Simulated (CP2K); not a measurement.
**CH5FOSi (SMILES C[SiH](O)F) at GFN2-xTB**

Aim: the vertical ionisation energy of CH5FOSi at GFN2-xTB, from 2 runs. 

Program for the calculation: CP2K 2026.2.

5 further runs of the same task are left out: 3 that didn't finish, 2 set aside as unsound or not needed.

## Step 1: The system as given

The species is CH5FOSi (9 atoms), meant as a singlet with charge 0. As SMILES, `C[SiH](O)F`. The coordinates come from a PBE0-D4/def2-TZVP relaxation. This is one conformer, not always the lowest.

Bond lengths: C1–Si2 1.851 Å, Si2–O3 1.634 Å, Si2–F4 1.601 Å, C1–H5 1.093 Å, C1–H6 1.093 Å, C1–H7 1.093 Å, Si2–H8 1.477 Å, O3–H9 0.958 Å. Some angles: C1–Si2–O3 113.2°, C1–Si2–F4 107.2°, O3–Si2–F4 109.7°, C1–Si2–H8 113.7°, O3–Si2–H8 105.4°, F4–Si2–H8 107.6°, Si2–C1–H5 110.5°, Si2–C1–H6 110.6°, Si2–C1–H7 111.4°, Si2–O3–H9 119.0°.

## Step 2: Energy and gradient at GFN2-xTB

The input, calc.inp:

```
&GLOBAL
 PROJECT calc
 RUN_TYPE ENERGY_FORCE
 PRINT_LEVEL MEDIUM
&END

&FORCE_EVAL
 METHOD QUICKSTEP
 &DFT
  &QS
   METHOD XTB
   EPS_DEFAULT 1.0E-10
   &XTB
    GFN_TYPE TBLITE
    &TBLITE
     METHOD GFN2
    &END
    CHECK_ATOMIC_CHARGES F
   &END
  &END
  ! isolated system
  &POISSON
   PERIODIC NONE
   POISSON_SOLVER ANALYTIC
  &END
  ! self-consistent field
  &SCF
   SCF_GUESS ATOMIC
   EPS_SCF 1.0E-07
   MAX_SCF 150
   ADDED_MOS 4
   &DIAGONALIZATION
    ALGORITHM STANDARD
   &END
   &MIXING
    METHOD DIRECT_P_MIXING
    ALPHA 0.4
   &END
  &END
  &PRINT
   &MOMENTS
    PERIODIC F
    REFERENCE COM
    MAX_MOMENT 1
   &END
   &MO ON
    ENERGIES T
    OCCUPATION_NUMBERS T
    NDIGITS 6
    &EACH
     QS_SCF 0
    &END
    ADD_LAST NUMERIC
   &END
   &HIRSHFELD OFF
   &END
  &END
 &END
 &SUBSYS
  ! vacuum box
  &CELL
   ABC 11.5 10.6 10.8
   PERIODIC NONE
  &END
  &COORD
   UNIT bohr
   C     -2.0015979     0.7231982     0.3819136
   Si     1.1313790    -0.1122497    -0.9291783
   O      3.2121565    -0.8050233     1.2449516
   F      0.7296233    -2.4929267    -2.7537089
   H     -3.3245952     1.1795670    -1.1366703
   H     -1.8559000     2.3653702     1.6253534
   H     -2.8043536    -0.8409281     1.4677503
   H      2.2941275     1.9237412    -2.4426600
   H      2.7865901    -2.0278651     2.5099342
  &END
  &TOPOLOGY
   &CENTER_COORDINATES
   &END
  &END
 &END
 ! extra output
 &PRINT
  &FORCES ON
  &END
 &END
&END
```

Command:

```sh
$ OMP_NUM_THREADS=1 cp2k.psmp -i calc.inp -o calc.out
```

Output:

```text
CP2K| version string:                                       CP2K version 2026.2
[...]
 GLOBAL| Method name                                                        CP2K
[...]
 GLOBAL| Run type                                                   ENERGY_FORCE
[...]
                             - Atoms:                                          9
[...]
                             - Spherical basis functions:                     26
[...]
 Number of electrons:                                                         26
[...]
  *** SCF run converged in    19 steps ***
[...]
  Fermi energy:                                                -0.17453540355251
[...]
 TB_DIPOLE| Moment [Debye]         -0.43141731       0.47242871       1.37537080
 TB_DIPOLE| Derivative [a.u.]       0.00000000       0.00000000       0.00000000
[...]
 ENERGY| Total FORCE_EVAL ( QS ) energy [hartree]            -15.325357117288535
 FORCES| Atomic forces [hartree/bohr]
 FORCES|   Atom     x               y               z               |f|
 FORCES|      1 -1.55630286E-02  3.92058022E-03  5.76756195E-03   1.70541367E-02
 FORCES|      2  2.51556799E-02  1.25582621E-02 -2.27792734E-03   2.82082813E-02
 FORCES|      3 -8.41371677E-03 -1.73973900E-03 -6.14968721E-03   1.05657927E-02
 FORCES|      4  5.31964859E-04 -6.72125625E-03 -3.48232302E-03   7.58846795E-03
 FORCES|      5  1.37596081E-03 -4.72220140E-04  5.14938965E-03   5.35093204E-03
 FORCES|      6 -2.84879221E-03 -3.75167211E-03 -2.33865797E-03   5.25927579E-03
 FORCES|      7 -9.12811205E-04  3.76859256E-03 -1.08330413E-03   4.02604794E-03
 FORCES|      8 -2.11250048E-03 -9.23002687E-03  5.64667235E-03   1.10245618E-02
 FORCES|      9  2.78724367E-03  1.66747945E-03 -1.23172426E-03   3.47366660E-03
 FORCES| Sum     1.64798730E-17  4.96564595E-17 -6.63531730E-17
 FORCES| Total atomic force                                       8.44990754E-17
[...]
```

Wall time 0.26 s (1 thread of Arm Neoverse V1, shared host).

## Step 3: The doublet cation

The input, calc.inp:

```
&global
   project calc
   run_type ENERGY_FORCE
   print_level MEDIUM
&end global

&force_eval
   method Quickstep
   &dft
      charge 1
      multiplicity 2
      uks T
      &qs
         method XTB
         eps_default 1.0E-10
         &xtb
            gfn_type TBLITE
            &tblite
               method GFN2
            &end tblite
            check_atomic_charges F
         &end xtb
      &end qs
      &poisson
         periodic NONE
         poisson_solver ANALYTIC
      &end poisson
      &scf
         scf_guess ATOMIC
         eps_scf 1.0E-07
         max_scf 150
         added_mos 8
         &diagonalization
            algorithm STANDARD
         &end diagonalization
         &mixing
            method DIRECT_P_MIXING
            alpha 0.4
         &end mixing
      &end scf
      &print
         &moments
            periodic F
            reference COM
            max_moment 1
         &end moments
         &mo ON
            energies T
            occupation_numbers T
            ndigits 6
            &each
               qs_scf 0
            &end each
            add_last NUMERIC
         &end mo
         &hirshfeld OFF
         &end hirshfeld
      &end print
   &end dft
   ! structure
   &subsys
      ! box in angstrom
      &cell
         abc 11.5 10.6 10.8
         periodic NONE
      &end cell
      &coord
         UNIT bohr
         C     -2.0015979     0.7231982     0.3819136
         Si     1.1313790    -0.1122497    -0.9291783
         O      3.2121565    -0.8050233     1.2449516
         F      0.7296233    -2.4929267    -2.7537089
         H     -3.3245952     1.1795670    -1.1366703
         H     -1.8559000     2.3653702     1.6253534
         H     -2.8043536    -0.8409281     1.4677503
         H      2.2941275     1.9237412    -2.4426600
         H      2.7865901    -2.0278651     2.5099342
      &end coord
      &topology
         &center_coordinates
         &end center_coordinates
      &end topology
   &end subsys
   ! extra output
   &print
      &forces ON
      &end forces
   &end print
&end force_eval
```

Command:

```sh
$ OMP_NUM_THREADS=1 cp2k.psmp -i calc.inp > calc.out 2>&1
```

Output:

```text
CP2K| version string:                                       CP2K version 2026.2
[...]
 GLOBAL| Method name                                                        CP2K
[...]
 GLOBAL| Run type                                                   ENERGY_FORCE
[...]
                             - Atoms:                                          9
[...]
                             - Spherical basis functions:                     26
[...]
 Number of electrons:                                                         13
[...]
  *** SCF run converged in    23 steps ***
[...]
  Fermi energy:                                                -0.65897811271622
[...]
 TB_DIPOLE| Moment [Debye]         -2.10462207       2.84566257       2.01165519
 TB_DIPOLE| Derivative [a.u.]       0.00000000       0.00000000       0.00000000
[...]
 ENERGY| Total FORCE_EVAL ( QS ) energy [hartree]            -14.793345607660358
 FORCES| Atomic forces [hartree/bohr]
 FORCES|   Atom     x               y               z               |f|
 FORCES|      1 -4.33820973E-02  2.04412018E-02  1.43494841E-02   5.00575348E-02
 FORCES|      2  5.87100519E-02 -3.10079662E-02  2.22344667E-03   6.64327320E-02
 FORCES|      3 -3.37079155E-02  9.44364626E-03 -2.25332688E-02   4.16311689E-02
 FORCES|      4 -7.31789970E-04  8.50710290E-03  5.11845086E-03   9.95514216E-03
 FORCES|      5  2.70266939E-03 -4.44197378E-04 -1.39012055E-03   3.07150912E-03
 FORCES|      6  2.22752067E-03 -5.90324641E-04 -1.31092943E-03   2.65120115E-03
 FORCES|      7  6.45677719E-03 -3.86313965E-03 -2.13090533E-03   7.82013920E-03
 FORCES|      8 -3.11538311E-03  1.97922142E-03  4.37444100E-04   3.71675755E-03
 FORCES|      9  1.08401666E-02 -4.46554447E-03  5.23639840E-03   1.28401779E-02
 FORCES| Sum     2.60208521E-17 -6.07153217E-17 -1.83880688E-16
 FORCES| Total atomic force                                       1.95385625E-16
[...]
```

Wall time 0.32 s (1 thread of Arm Neoverse V1, shared host).

## Step 4: Summary of results

At GFN2-xTB:

```
                                                  quantity         value
                             singlet CH5FOSi: total energy  -15.32536 Eh
singlet CH5FOSi: dipole moment (from atomic charges alone)        1.52 D
                              singlet CH5FOSi: HOMO energy     -11.25 eV
                              singlet CH5FOSi: LUMO energy      -3.85 eV
                            singlet CH5FOSi: HOMO–LUMO gap       7.40 eV
                 singlet CH5FOSi: largest force on an atom    1.451 eV/Å
                              doublet cation: total energy  -14.79335 Eh
        doublet cation: HOMO energy (highest over α and β)     -18.17 eV
         doublet cation: LUMO energy (lowest over α and β)     -17.70 eV
                  doublet cation: largest force on an atom    3.416 eV/Å
        vertical ionisation energy (to the doublet cation)     14.477 eV
```

In words: Removing an electron at fixed nuclei costs 14.48 eV (334 kcal/mol). The largest force (singlet CH5FOSi) is 1.45 eV/Å: the shape isn't a stationary point for this species at this level. xTB total energies overstate such differences by several eV unless an empirical shift is taken off; none is applied here. The dipole (singlet CH5FOSi) comes from point charges on the atoms alone, without atomic dipoles, so it is partial.
